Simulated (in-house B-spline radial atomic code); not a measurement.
**Ag⁵⁺: excited configurations**

How much energy does it take to promote electrons of Ag⁵⁺ to other shells? Each configuration is solved by itself and compared with the reference.

Program: in-house B-spline radial atomic code version 1. Level of theory: Dirac-Hartree-Fock, average of configuration, Fermi nucleus, basis-set limit. These are calculated values, not measurements, unless marked.

**1. The system**

| Property | Result |
| --- | --- |
| element | silver (Z = 47) |
| charge | +5 |
| electrons | 42 |
| configuration | [Kr] 4d6 |
| Hamiltonian | Dirac-Coulomb |
| nucleus | Fermi, rms radius 4.545 fm |

Outer shells as boxes (Hund's rule):

[Kr] 4d6
```
[Kr] core
4d [↑↓][↑ ][↑ ][↑ ][↑ ]
```

The boxes draw the filling by Hund's rule, which heavy ions in jj coupling don't follow; these runs average over all states of the configuration.

The run's settings:

```ini
Z = 47
electrons = 42.0
configuration = [Kr] 4d6
hamiltonian = dirac
method = hf
spin_polarised = False
nucleus = fermi
rms_radius = 4.5454
mass_number = 107
atomic_mass = 106.905091509
speed_of_light = 137.035999084
```

From the earlier run of the reference: total energy -5308.113989 hartree. Levels, eight at most:

```
orbital  occupation  energy (eV)  <r> (bohr)
  3p3/2           4      -677.72      0.3688
  3d3/2           4      -476.86      0.3426
  3d5/2           6      -470.49      0.3460
  4s1/2           2      -191.25      0.8991
  4p1/2           2      -151.55      0.9526
  4p3/2           4      -145.88      0.9770
  4d3/2         2.4      -86.459       1.150
  4d5/2         3.6      -85.682       1.160
```

**2. [Ar] 3d9 4s2 4p5 4d6 5p1 6g1**

Settings: those of step 1 with these lines changed.

```diff
@@ -2,3 +2,3 @@
 electrons = 42.0
-configuration = [Kr] 4d6
+configuration = [Ar] 3d9 4s2 4p5 4d6 5p1 6g1
 hamiltonian = dirac
```

Results of the run (chosen fields of its result record, rounded):

```text
status: converged
iterations: 9
energy [hartree]: {"total": -5287.76907156, "kinetic": 5536.21433891, "nuclear": -12647.53455, "coulomb": 1961.99286437, "exact_exchange": -138.441724873}
breit [hartree]: {"gaunt": 3.96407, "retardation": -0.4008422, "frequency_dependence": -0.03093177}
qed [hartree]: {"self_energy": 2.68611, "uehling": -0.333564, "wichmann_kroll": 0.00616832}
recoil [hartree]: 0.01880305
total_with_corrections [hartree]: -5281.85925811
orbitals [hartree, bohr; first row names the columns]:
  - ["name", "occ", "eps", "<r>"]
  - ["1s1/2", 2.0, -948.45785, 0.031103]
  - ["2s1/2", 2.0, -147.31133, 0.13425]
  - ["2p1/2", 2.0, -136.85183, 0.11414]
  - ["2p3/2", 4.0, -130.3739, 0.11915]
  - ["3s1/2", 2.0, -32.167746, 0.36338]
  - ["3p1/2", 2.0, -27.948484, 0.35564]
  - ["3p3/2", 4.0, -26.745687, 0.36588]
  - ["3d3/2", 3.6, -19.529705, 0.33659]
  - ["3d5/2", 5.4, -19.28968, 0.33985]
  - ["4s1/2", 2.0, -8.0802195, 0.86919]
  - ["4p1/2", 1.6667, -6.644497, 0.91075]
  - ["4p3/2", 3.3333, -6.4154168, 0.9326]
  - ["4d3/2", 2.4, -4.0958583, 1.0583]
  - ["4d5/2", 3.6, -4.0609246, 1.0665]
  - ["5p1/2", 0.33333, -2.2473442, 2.1316]
  - ["5p3/2", 0.66667, -2.2046726, 2.1727]
  - ["6g7/2", 0.44444, -0.50630579, 7.1742]
  - ["6g9/2", 0.55556, -0.50632825, 7.1738]
sum_r [bohr^k]: {"-1": 269.0987, "1": 29.06135, "2": 80.29708}
energy_minus_base [hartree]: 20.3449174
energy_minus_base_with_corrections [hartree]: 20.3362917
```

Run time: 2.4 s. Hardware: 1 thread, shared host.

energy_minus_base is the energy less that of the reference run.

**3. Run with [Ar] 3d8 4s2 4p6 4d6 5d1 6s1**

Settings: those of step 2 with these lines changed.

```diff
@@ -2,3 +2,3 @@
 electrons = 42.0
-configuration = [Ar] 3d9 4s2 4p5 4d6 5p1 6g1
+configuration = [Ar] 3d8 4s2 4p6 4d6 5d1 6s1
 hamiltonian = dirac
```

Result record:

```text
status: converged
iterations: 10
energy [hartree]: {"total": -5275.52765841, "kinetic": 5524.58433225, "nuclear": -12600.2187607, "coulomb": 1936.8149396, "exact_exchange": -136.70816953}
breit [hartree]: {"gaunt": 3.961235, "retardation": -0.4008998, "frequency_dependence": -0.03112621}
qed [hartree]: {"self_energy": 2.68836, "uehling": -0.3337762, "wichmann_kroll": 0.006172275}
recoil [hartree]: 0.01882411
total_with_corrections [hartree]: -5269.61886919
orbitals [hartree, bohr; first row names the columns]:
  - ["name", "occ", "eps", "<r>"]
  - ["1s1/2", 2.0, -949.52651, 0.031104]
  - ["2s1/2", 2.0, -148.44234, 0.13419]
  - ["2p1/2", 2.0, -137.9818, 0.11408]
  - ["2p3/2", 4.0, -131.50254, 0.11908]
  - ["3s1/2", 2.0, -32.833696, 0.36104]
  - ["3p1/2", 2.0, -28.610105, 0.35244]
  - ["3p3/2", 4.0, -27.386733, 0.36243]
  - ["3d3/2", 3.2, -20.324149, 0.33091]
  - ["3d5/2", 4.8, -20.078589, 0.33404]
  - ["4s1/2", 2.0, -8.2626818, 0.85671]
  - ["4p1/2", 2.0, -6.7360824, 0.89688]
  - ["4p3/2", 4.0, -6.4954868, 0.9185]
  - ["4d3/2", 2.4, -4.1683345, 1.0301]
  - ["4d5/2", 3.6, -4.1311519, 1.0384]
  - ["5d3/2", 0.4, -1.5398432, 2.6482]
  - ["5d5/2", 0.6, -1.5333133, 2.6607]
  - ["6s1/2", 1.0, -1.2688563, 3.6223]
sum_r [bohr^k]: {"-1": 268.092, "1": 26.2437, "2": 39.4782}
energy_minus_base [hartree]: 32.5863306
energy_minus_base_with_corrections [hartree]: 32.5766806
```

Run time: 2 s. Hardware: 1 thread, shared host.

**4. Run with [Kr] 4d4 5d1 6s1**

Settings: those of step 3 with these lines changed.

```diff
@@ -2,3 +2,3 @@
 electrons = 42.0
-configuration = [Ar] 3d8 4s2 4p6 4d6 5d1 6s1
+configuration = [Kr] 4d4 5d1 6s1
 hamiltonian = dirac
```

Result record:

```text
status: converged
iterations: 9
energy [hartree]: {"total": -5304.18955781, "kinetic": 5552.49449792, "nuclear": -12715.8856661, "coulomb": 2001.33427644, "exact_exchange": -142.132666049}
breit [hartree]: {"gaunt": 3.976521, "retardation": -0.4021611, "frequency_dependence": -0.03092347}
qed [hartree]: {"self_energy": 2.684887, "uehling": -0.333426, "wichmann_kroll": 0.006165783}
recoil [hartree]: 0.01879639
total_with_corrections [hartree]: -5298.26969815
orbitals [hartree, bohr; first row names the columns]:
  - ["name", "occ", "eps", "<r>"]
  - ["1s1/2", 2.0, -946.98031, 0.031103]
  - ["2s1/2", 2.0, -145.86128, 0.13431]
  - ["2p1/2", 2.0, -135.39475, 0.1142]
  - ["2p3/2", 4.0, -128.92018, 0.11922]
  - ["3s1/2", 2.0, -31.19141, 0.36578]
  - ["3p1/2", 2.0, -26.982543, 0.35807]
  - ["3p3/2", 4.0, -25.800329, 0.36847]
  - ["3d3/2", 4.0, -18.416325, 0.34228]
  - ["3d5/2", 6.0, -18.181749, 0.34568]
  - ["4s1/2", 2.0, -7.781933, 0.88513]
  - ["4p1/2", 2.0, -6.2789519, 0.93254]
  - ["4p3/2", 4.0, -6.0611285, 0.9552]
  - ["4d3/2", 1.6, -3.875731, 1.0872]
  - ["4d5/2", 2.4, -3.8443928, 1.0956]
  - ["5d3/2", 0.4, -1.4921127, 2.7453]
  - ["5d5/2", 0.6, -1.4858535, 2.7581]
  - ["6s1/2", 1.0, -1.2471888, 3.6836]
sum_r [bohr^k]: {"-1": 270.553, "1": 25.66246, "2": 39.62342}
energy_minus_base [hartree]: 3.92443119
energy_minus_base_with_corrections [hartree]: 3.92585169
```

Wall time 1.8 s (1 thread, shared host).

**5. All configurations in order**

| net move | configuration | energy above the reference (eV) | with Breit, QED, recoil (eV) | largest <r> (bohr) |
| --- | --- | --- | --- | --- |
| 2×4d → 5d, 6s | [Kr] 4d4 5d1 6s1 | 106.79 | 106.83 | 3.68 |
| 3d, 4p → 5p, 6g | [Ar] 3d9 4s2 4p5 4d6 5p1 6g1 | 553.61 | 553.38 | 7.17 |
| 2×3d → 5d, 6s | [Ar] 3d8 4s2 4p6 4d6 5d1 6s1 | 886.72 | 886.46 | 3.62 |

What this shows: The lowest of them is 2×4d → 5d, 6s at 106.79 eV and the highest 2×3d → 5d, 6s at 886.72 eV. 3 of them lie more than 2 % above the ionisation threshold that Koopmans' theorem gives (85.682 eV), where such states can decay by emitting an electron. Two partly filled shells share a symmetry and can mix in the average, which may lower the energy, for: 2×4d → 5d, 6s; 3d, 4p → 5p, 6g; 2×3d → 5d, 6s. These are averages over configurations, without correlation, not spectroscopic levels.
